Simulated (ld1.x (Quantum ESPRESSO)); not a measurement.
**A PAW potential for La, from input to tests**

Aim: build the potential from the settings below, then test how well it stands in for the atom: other configurations, scattering, ghost states and the plane-wave cutoff that it needs.

Method: ld1.x (Quantum ESPRESSO) 7.5, LDA (PW92), scalar-relativistic.

### 1 The design

The settings as typed:

| Item | Value |
| --- | --- |
| element | lanthanum (La, Z = 57) |
| type | PAW |
| frozen core | [Kr] 4d10 |
| valence charge | 11 |
| reference configuration | 4f0 5s2 5p6 5d1 6s1.5 6p0.5 |
| partial waves | 5s (bound): rcut 2.10, rcutus 2.40 bohr; 6s (bound): rcut 2.10, rcutus 2.40 bohr; 5p (bound): rcut 2.35, rcutus 3.05 bohr; 6p (bound): rcut 2.35, rcutus 3.05 bohr; 5d (bound): rcut 3.05, rcutus 3.85 bohr; 5d channel at 1.05 Ry: rcut 3.05, rcutus 3.85 bohr; 4f (bound, empty): rcut 0.95, rcutus 1.15 bohr; 4f channel at 3.3 Ry: rcut 0.95, rcutus 1.15 bohr |
| local potential | all-electron potential smoothed inside 1.55 bohr (lloc = -1) |
| core correction | a·sin(br)/r model core, default radius (core density twice the valence density) |
| augmentation charge | BESSEL, radius 1.10 bohr |

An earlier all-electron run gives the scale for the radii.

All-electron outer shells of the reference configuration (LDA (PW92), scalar-relativistic, ld1.x):

```tsv
shell	level (eV)	outermost node (bohr)	outermost maximum (bohr)
4p	-200.18	0.34	0.63
4d	-104.41	0.32	0.68
5s	-39.64	0.77	1.41
5p	-23.04	0.83	1.58
4f	-5.15	–	0.75
6s	-4.14	1.86	3.74
5d	-3.66	0.95	2.21
6p	-1.69	2.20	4.93
```

### 2 Generating the potential

File La.in:

```
 &input
   title='La', zed=57., rel=1, dft='PW', iswitch=3,
   config='[Xe] 4f0 5d1 6s1.5 6p0.5',
   nld=4, rlderiv=4.20, eminld=-5.0, emaxld=5.0, deld=0.02
 /
 &inputp
   pseudotype=3, lpaw=.true., tm=.true., lloc=-1, rcloc=1.55,
   nlcc=.true.,
   which_augfun='BESSEL', rmatch_augfun=1.10,
   file_pseudopw='La.UPF', file_wfcaegen='ae.wfc', file_wfcncgen='nc.wfc', file_beta='beta', file_chi='chi', file_wfcusgen='us.wfc'
 /
8
5S  1  0   2.00   0.00  2.10  2.40  0.0
6S  2  0   1.50   0.00  2.10  2.40  0.0
5P  2  1   6.00   0.00  2.35  3.05  0.0
6P  3  1   0.50   0.00  2.35  3.05  0.0
5D  3  2   1.00   0.00  3.05  3.85  0.0
5D  3  2   0.00   1.05  3.05  3.85  0.0
4F  4  3   0.00   0.00  0.95  1.15  0.0
4F  4  3   0.00   3.30  0.95  1.15  0.0
 &test
   configts(1)='4f0 5s2 5p6 5d1 6s1.5 6p0.5'
 /
```

Run with:

```
$ ld1.x < La.in > La.out
```

Output in La.out (without the banner and most projector matrices):

```text
     Program LD1 v.7.5
     --------------------------- All-electron run ----------------------------

     La
     scalar relativistic calculation

     atomic number is 57.00
     dft =PW   lsd =0 sic =0 latt =0  beta=0.20 tr2=1.0E-14
     Exchange-correlation= PW
                           (   1   4   0   0   0   0   0)
     mesh =1253 r(mesh) = 100.17801 a.u. xmin = -7.00 dx = 0.01250
     1 Ry =  13.60569312 eV, c = 137.03599908

     n l     nl                  e(Ry)          e(Ha)          e(eV)
     1 0     1S 1( 2.00)     -2845.3351     -1422.6675    -38712.7556
     2 0     2S 1( 2.00)      -453.0647      -226.5324     -6164.2598
     2 1     2P 1( 6.00)      -406.2732      -203.1366     -5527.6288
     3 0     3S 1( 2.00)       -96.9052       -48.4526     -1318.4625
     3 1     3P 1( 6.00)       -81.9622       -40.9811     -1115.1520
     4 0     4S 1( 2.00)       -19.5769        -9.7885      -266.3578
     4 1     4P 1( 6.00)       -14.7131        -7.3565      -200.1819
     3 2     3D 1(10.00)       -60.4351       -30.2176      -822.2618
     5 0     5S 1( 2.00)        -2.9134        -1.4567       -39.6383
     5 1     5P 1( 6.00)        -1.6931        -0.8465       -23.0354
     4 2     4D 1(10.00)        -7.6737        -3.8368      -104.4057
     4 3     4F 1( 0.00)        -0.3787        -0.1894        -5.1527
     5 2     5D 1( 1.00)        -0.2690        -0.1345        -3.6601
     6 0     6S 1( 1.50)        -0.3044        -0.1522        -4.1415
     6 1     6P 1( 0.50)        -0.1239        -0.0620        -1.6859

     final scf error:  9.2E-15 reached in  33 iterations

     Etot =  -16973.654858 Ry,   -8486.827429 Ha, -230938.339176 eV

     Ekin =   17950.472620 Ry,    8975.236310 Ha,  244228.621875 eV
     Encl =  -41087.661656 Ry,  -20543.830828 Ha, -559026.115631 eV
     Eh   =    6556.772247 Ry,    3278.386124 Ha,   89209.431072 eV
     Exc  =    -393.238069 Ry,    -196.619035 Ha,   -5350.276492 eV

     normalization and overlap integrals

     s(1S/1S) =  1.000000  <r> =   0.0251  <r2> =    0.0009  r(max) =   0.0161
     s(2S/2S) =  1.000000  <r> =   0.1075  <r2> =    0.0136  r(max) =   0.0914
     s(2P/2P) =  1.000000  <r> =   0.0943  <r2> =    0.0108  r(max) =   0.0729
     s(3S/3S) =  1.000000  <r> =   0.2856  <r2> =    0.0932  r(max) =   0.2610
     s(3P/3P) =  1.000000  <r> =   0.2835  <r2> =    0.0932  r(max) =   0.2546
     s(4S/4S) =  1.000000  <r> =   0.6546  <r2> =    0.4835  r(max) =   0.6108
     s(4P/4P) =  1.000000  <r> =   0.6936  <r2> =    0.5470  r(max) =   0.6341
     s(3D/3D) =  1.000000  <r> =   0.2601  <r2> =    0.0798  r(max) =   0.2111
     s(5S/5S) =  1.000000  <r> =   1.5533  <r2> =    2.7116  r(max) =   1.4112
     s(5P/5P) =  1.000000  <r> =   1.8020  <r2> =    3.6819  r(max) =   1.5792
     s(4D/4D) =  1.000000  <r> =   0.7681  <r2> =    0.6844  r(max) =   0.6750
     s(4F/4F) =  1.000000  <r> =   1.1730  <r2> =    1.8423  r(max) =   0.7460
     s(5D/5D) =  1.000000  <r> =   2.9489  <r2> =   10.4271  r(max) =   2.2132
     s(6S/6S) =  1.000000  <r> =   4.3340  <r2> =   21.2534  r(max) =   3.7414
     s(6P/6P) =  1.000000  <r> =   5.8345  <r2> =   38.8483  r(max) =   4.9256

     ------------------------ End of All-electron run ------------------------

     --------------------- Generating PAW atomic setup --------------------

      Generating local potential from pseudized AE potential:
      Matching radius rcloc =   1.5500

      Local pseudo, rcloc= 1.540 Estimated cut-off energy=    10.40 Ry

      Computing core charge for nlcc:

       r > 1.14 : true rho core
       r < 1.14 : rho core = a sin(br)/r    a=  14.38  b=   2.38

      Integrated core pseudo-charge :   8.72
      Wfc-us  5S rcutus= 2.416  Estimated cut-off energy=     9.41 Ry
      Wfc-us  6S rcutus= 2.416  Estimated cut-off energy=    18.83 Ry
      Wfc-us  5P rcutus= 3.025  Estimated cut-off energy=     9.47 Ry
      Wfc-us  6P rcutus= 3.025  Estimated cut-off energy=    17.69 Ry
      Wfc-us  5D rcutus= 3.884  Estimated cut-off energy=     7.76 Ry
      Wfc-us  5D rcutus= 3.884  Estimated cut-off energy=     7.02 Ry
      Wfc-us  4F rcutus= 1.141  Estimated cut-off energy=   119.41 Ry
      Wfc-us  4F rcutus= 1.141  Estimated cut-off energy=   159.44 Ry

     Required augmentation: BESSEL   radius:    1.100000
     Suggested rho cutoff for augmentation: 124.83 Ry

     Estimated PAW energy = -444.845108 Ryd

     The PAW screened D coefficients
    12.18308     5.75367     0.00000     0.00000     0.00000     0.00000
     0.00000     0.00000
     5.75367     2.69685     0.00000     0.00000     0.00000     0.00000
     0.00000     0.00000
     0.00000     0.00000     0.82668     1.56856     0.00000     0.00000
     0.00000     0.00000
     0.00000     0.00000     1.56856     1.27276     0.00000     0.00000
     0.00000     0.00000
     0.00000     0.00000     0.00000     0.00000    -0.02737     0.01692
     0.00000     0.00000
     0.00000     0.00000     0.00000     0.00000     0.01692     0.18488
     0.00000     0.00000
     0.00000     0.00000     0.00000     0.00000     0.00000     0.00000
    -3.75320    -2.44265
     0.00000     0.00000     0.00000     0.00000     0.00000     0.00000
    -2.44265    -1.61251

     The PAW descreened D coefficients (US)
    -2.15017    -1.44956     0.00000     0.00000     0.00000     0.00000
     0.00000     0.00000
    -1.44956    -0.88891     0.00000     0.00000     0.00000     0.00000
     0.00000     0.00000
     0.00000     0.00000     4.97987    -2.40788     0.00000     0.00000
     0.00000     0.00000
     0.00000     0.00000    -2.40788    -3.07329     0.00000     0.00000
     0.00000     0.00000
     0.00000     0.00000     0.00000     0.00000     5.19400     4.81027
     0.00000     0.00000
     0.00000     0.00000     0.00000     0.00000     4.81027     2.92131
     0.00000     0.00000
     0.00000     0.00000     0.00000     0.00000     0.00000     0.00000
     1.24825     1.43543
     0.00000     0.00000     0.00000     0.00000     0.00000     0.00000
     1.43543     1.64849

     ------------------- End of pseudopotential generation -------------------

     [... the all-electron block is printed once more ...]


     Computing logarithmic derivative in   4.21318
     Computing logarithmic derivative in   4.21318
     Computing the partial wave expansion
     R is outside the sphere for l=    0 j= 0.00
     R is outside the sphere for l=    0 j= 0.00
     R is outside the sphere for l=    1 j= 0.00
     R is outside the sphere for l=    1 j= 0.00
     R is outside the sphere for l=    2 j= 0.00
     R is outside the sphere for l=    2 j= 0.00
     R is outside the sphere for l=    3 j= 0.00
     R is outside the sphere for l=    3 j= 0.00

     ---------------------- Testing the pseudopotential ----------------------

     La
     scalar relativistic calculation

     atomic number is 57.00   valence charge is 11.00
     dft = SLA  PW   NOGX NOGC   lsd =0 sic =0 latt =0  beta=0.20 tr2=1.0E-14
     mesh =1253 r(mesh) = 100.17801 xmin = -7.00 dx = 0.01250

     n l     nl             e AE (Ry)        e PS (Ry)    De AE-PS (Ry)
     4 3     4F   1( 0.00)       -0.37871       -0.37839       -0.00032
     1 0     5S   1( 2.00)       -2.91336       -2.91326       -0.00011
     2 1     5P   1( 6.00)       -1.69307       -1.69293       -0.00014
     3 2     5D   1( 1.00)       -0.26901       -0.26895       -0.00006
     2 0     6S   1( 1.50)       -0.30440       -0.30439       -0.00001
     3 1     6P   1( 0.50)       -0.12391       -0.12393        0.00001

     eps = 8.7E-15  iter = 18

     Etot =  -16973.654858 Ry,   -8486.827429 Ha, -230938.339176 eV
     Etotps =  -444.845105 Ry,    -222.422553 Ha,   -6052.425988 eV

     Ekin =     109.147868 Ry,      54.573934 Ha,    1485.032394 eV
     Encl =    -209.697617 Ry,    -104.848808 Ha,   -2853.081425 eV
     Ehrt =      48.943526 Ry,      24.471763 Ha,     665.910590 eV
     Ecxc =    -393.238882 Ry,    -196.619441 Ha,   -5350.287548 eV
     (Ecc =     -14.326463 Ry,      -7.163232 Ha,    -194.921461 eV)

     ---------------------- End of pseudopotential test ----------------------
```

It took 1.3 s on 1 thread of Neoverse-V2, shared host. This counts the later configuration tests of the new file too.

All-electron and pseudo partial waves u(r) = r·R(r), from the program's wave files:

```csv
r (bohr),6s AE,6s PS,5d AE,5d PS
0.192,-0.1105,-0.1861,0.1689,0.0009
0.385,0.0909,-0.3458,-0.1375,0.0069
0.578,0.1506,-0.4563,-0.2803,0.0226
0.770,-0.0183,-0.5055,-0.1804,0.0506
0.962,-0.1866,-0.4934,0.0129,0.0923
1.155,-0.2649,-0.4288,0.2083,0.1470
1.348,-0.2528,-0.3271,0.3680,0.2117
1.540,-0.1799,-0.2060,0.4838,0.2818
1.732,-0.0749,-0.0798,0.5599,0.3522
1.925,0.0410,0.0423,0.6040,0.4180
2.118,0.1534,0.1544,0.6231,0.4738
2.310,0.2538,0.2538,0.6242,0.5157
2.502,0.3391,0.3391,0.6126,0.5418
2.695,0.4086,0.4086,0.5924,0.5519
2.888,0.4624,0.4624,0.5667,0.5472
3.080,0.5017,0.5017,0.5379,0.5307
3.272,0.5285,0.5285,0.5074,0.5059
3.465,0.5446,0.5446,0.4763,0.4764
3.658,0.5514,0.5514,0.4453,0.4454
3.850,0.5506,0.5506,0.4152,0.4152
4.043,0.5437,0.5437,0.3859,0.3859
4.235,0.5318,0.5318,0.3580,0.3580
4.428,0.5159,0.5159,0.3313,0.3313
4.620,0.4973,0.4973,0.3062,0.3062
4.812,0.4764,0.4764,0.2825,0.2825
5.005,0.4539,0.4539,0.2602,0.2602
```

### 3 Testing the new file in other configurations

File La.test.in:

```
 &input
   title='La', zed=57., rel=1, dft='PW', iswitch=2,
   config='[Xe] 4f0 5d1 6s1.5 6p0.5'
 /
 &test
   file_pseudo='La.UPF', nconf=10,
   configts(1)='4f0 5s2 5p6 5d1 6s1.5 6p0.5',
   configts(2)='4f0 5s2 5p6 5d1 6s2 6p0',
   configts(3)='4f0 5s2 5p6 5d1 6s1 6p0',
   configts(4)='4f0 5s2 5p6 5d1 6s0 6p0',
   configts(5)='4f1 5s2 5p6 5d0 6s1 6p0',
   configts(6)='4f0 5s2 5p6 5d0 6s0 6p0',
   configts(7)='4f0 5s2 5p5 5d1 6s2 6p0',
   configts(8)='4f0 5s2 5p6 5d1 6s0 6p1',
   configts(9)='4f0 5s2 5p6 5d1 6s1.5 6p0.5', lsdts(9)=1,
   configts(10)='4f0 5s2 5p6 5d1 6s2 6p0', lsdts(10)=1
 /
```

Run with:

```
$ ld1.x < La.test.in > La.test.out
```

La.test.out, the pseudopotential blocks:

```text
     ---------------------- Testing the pseudopotential ----------------------

     La
     scalar relativistic calculation

     atomic number is 57.00   valence charge is 11.00
     dft =SLA  PW   NOGX NOGC   lsd =0 sic =0 latt =0  beta=0.20 tr2=1.0E-14
     mesh =1253 r(mesh) = 100.17801 xmin = -7.00 dx = 0.01250

     n l     nl             e AE (Ry)        e PS (Ry)    De AE-PS (Ry)
     4 3     4F   1( 0.00)       -0.37871       -0.37839       -0.00032
     1 0     5S   1( 2.00)       -2.91336       -2.91326       -0.00011
     2 1     5P   1( 6.00)       -1.69307       -1.69293       -0.00014
     3 2     5D   1( 1.00)       -0.26901       -0.26895       -0.00006
     2 0     6S   1( 1.50)       -0.30440       -0.30439       -0.00001
     3 1     6P   1( 0.50)       -0.12391       -0.12393        0.00001

     eps = 8.5E-15  iter = 18

     Etot =  -16973.654858 Ry,   -8486.827429 Ha, -230938.339177 eV
     Etotps =  -444.845105 Ry,    -222.422553 Ha,   -6052.425988 eV

     Ekin =     109.147868 Ry,      54.573934 Ha,    1485.032395 eV
     Encl =    -209.697617 Ry,    -104.848808 Ha,   -2853.081425 eV
     Ehrt =      48.943526 Ry,      24.471763 Ha,     665.910590 eV
     Ecxc =    -393.238882 Ry,    -196.619441 Ha,   -5350.287548 eV
     (Ecc =     -14.326463 Ry,      -7.163232 Ha,    -194.921461 eV)

     ---------------------- End of pseudopotential test ----------------------
```

9 tests gave no usable energy difference (4f0 5s2 5p6 5d1 6s2 6p0; 4f0 5s2 5p6 5d1 6s1 6p0; 4f0 5s2 5p6 5d1 6s0 6p0; 4f1 5s2 5p6 5d0 6s1 6p0; others); the test run stopped with "negative rho".

### 4 Scattering by logarithmic derivatives

Taken from the files of the generation run. The phase is arctan(r·u′/u) with u = r·R, unwrapped, with energies in Ry. A pole is an energy at which the radial function vanishes at the test radius. The pseudo phase is shifted by a multiple of π to meet the all-electron one at the reference energy. Levels narrower than the energy grid can be missing from the poles. Left out: s, p, where the overlap operator is not positive , so their phases aren't trusted. The last column is the largest difference on the grid between −1 and +1 Ry.

```tsv
channel	radius (bohr)	reference (Ry)	poles AE	poles PS	window around the reference with phases within 0.05 rad (Ry)	largest difference near zero (rad)
d	4.21	-0.27	-0.07, 2.40	-0.07, 2.18, 4.08	below 2.3	0.004
f	4.21	-0.38	-0.36, 1.54, 4.33	-0.36, 1.54, 4.33	the whole range	0.001
```

Phases (rad) along the scan:

```csv
E (Ry),d AE,d PS,f AE,f PS
-5.00,1.463,1.463,1.467,1.467
-4.48,1.457,1.456,1.461,1.461
-3.96,1.449,1.449,1.455,1.455
-3.44,1.440,1.439,1.447,1.447
-2.92,1.428,1.427,1.437,1.437
-2.40,1.411,1.411,1.425,1.425
-1.88,1.388,1.387,1.408,1.408
-1.36,1.349,1.348,1.383,1.383
-0.84,1.254,1.253,1.342,1.342
-0.32,-0.505,-0.506,-1.792,-1.791
0.20,-1.755,-1.757,-2.055,-2.055
0.72,-2.178,-2.183,-3.697,-3.696
1.24,-4.177,-4.180,-4.597,-4.597
1.76,-4.583,-4.597,-4.773,-4.773
2.28,-4.695,-4.737,-4.962,-4.961
2.80,-4.767,-5.062,-6.557,-6.554
3.32,-4.852,-7.693,-7.660,-7.660
3.84,-5.077,-7.825,-7.793,-7.793
4.36,-7.065,-7.882,-7.857,-7.857
4.88,-7.665,-7.936,-7.912,-7.912
```

### 5 Cutoff and ghost test in a Bessel basis

A separate test, outside the generator: the pseudo-atom's Hamiltonian at the reference potential is diagonalised in spherical Bessel functions j_l(qr) that vanish at 20 bohr, with q² up to the cutoff.

No cutoffs are read. The overlap operator is not positive in s, p (lowest eigenvalue -0.884), so the test is not defined there. The ghost test is not conclusive.

### 6 What came out

| quantity | value |
| --- | --- |
| cutoffs | not determined |
| bound ghosts | not determined |
| configuration tests | no usable energy difference |
| largest phase difference near zero energy, channels read | 0.004 rad |
| lowest eigenvalue of the overlap (Bessel basis) | -0.884 (s) |

What this shows: The overlap operator is not positive definite in s, p, so a plane-wave run would break down once the basis is large enough. The test run broke off, so later configurations gave nothing; no test gave an energy difference. No cutoffs are read. Ghosts could not be judged. Near zero energy the phases of the channels with partial waves that could be evaluated agree within 0.004 rad. All of this concerns the isolated atom, not yet a solid.
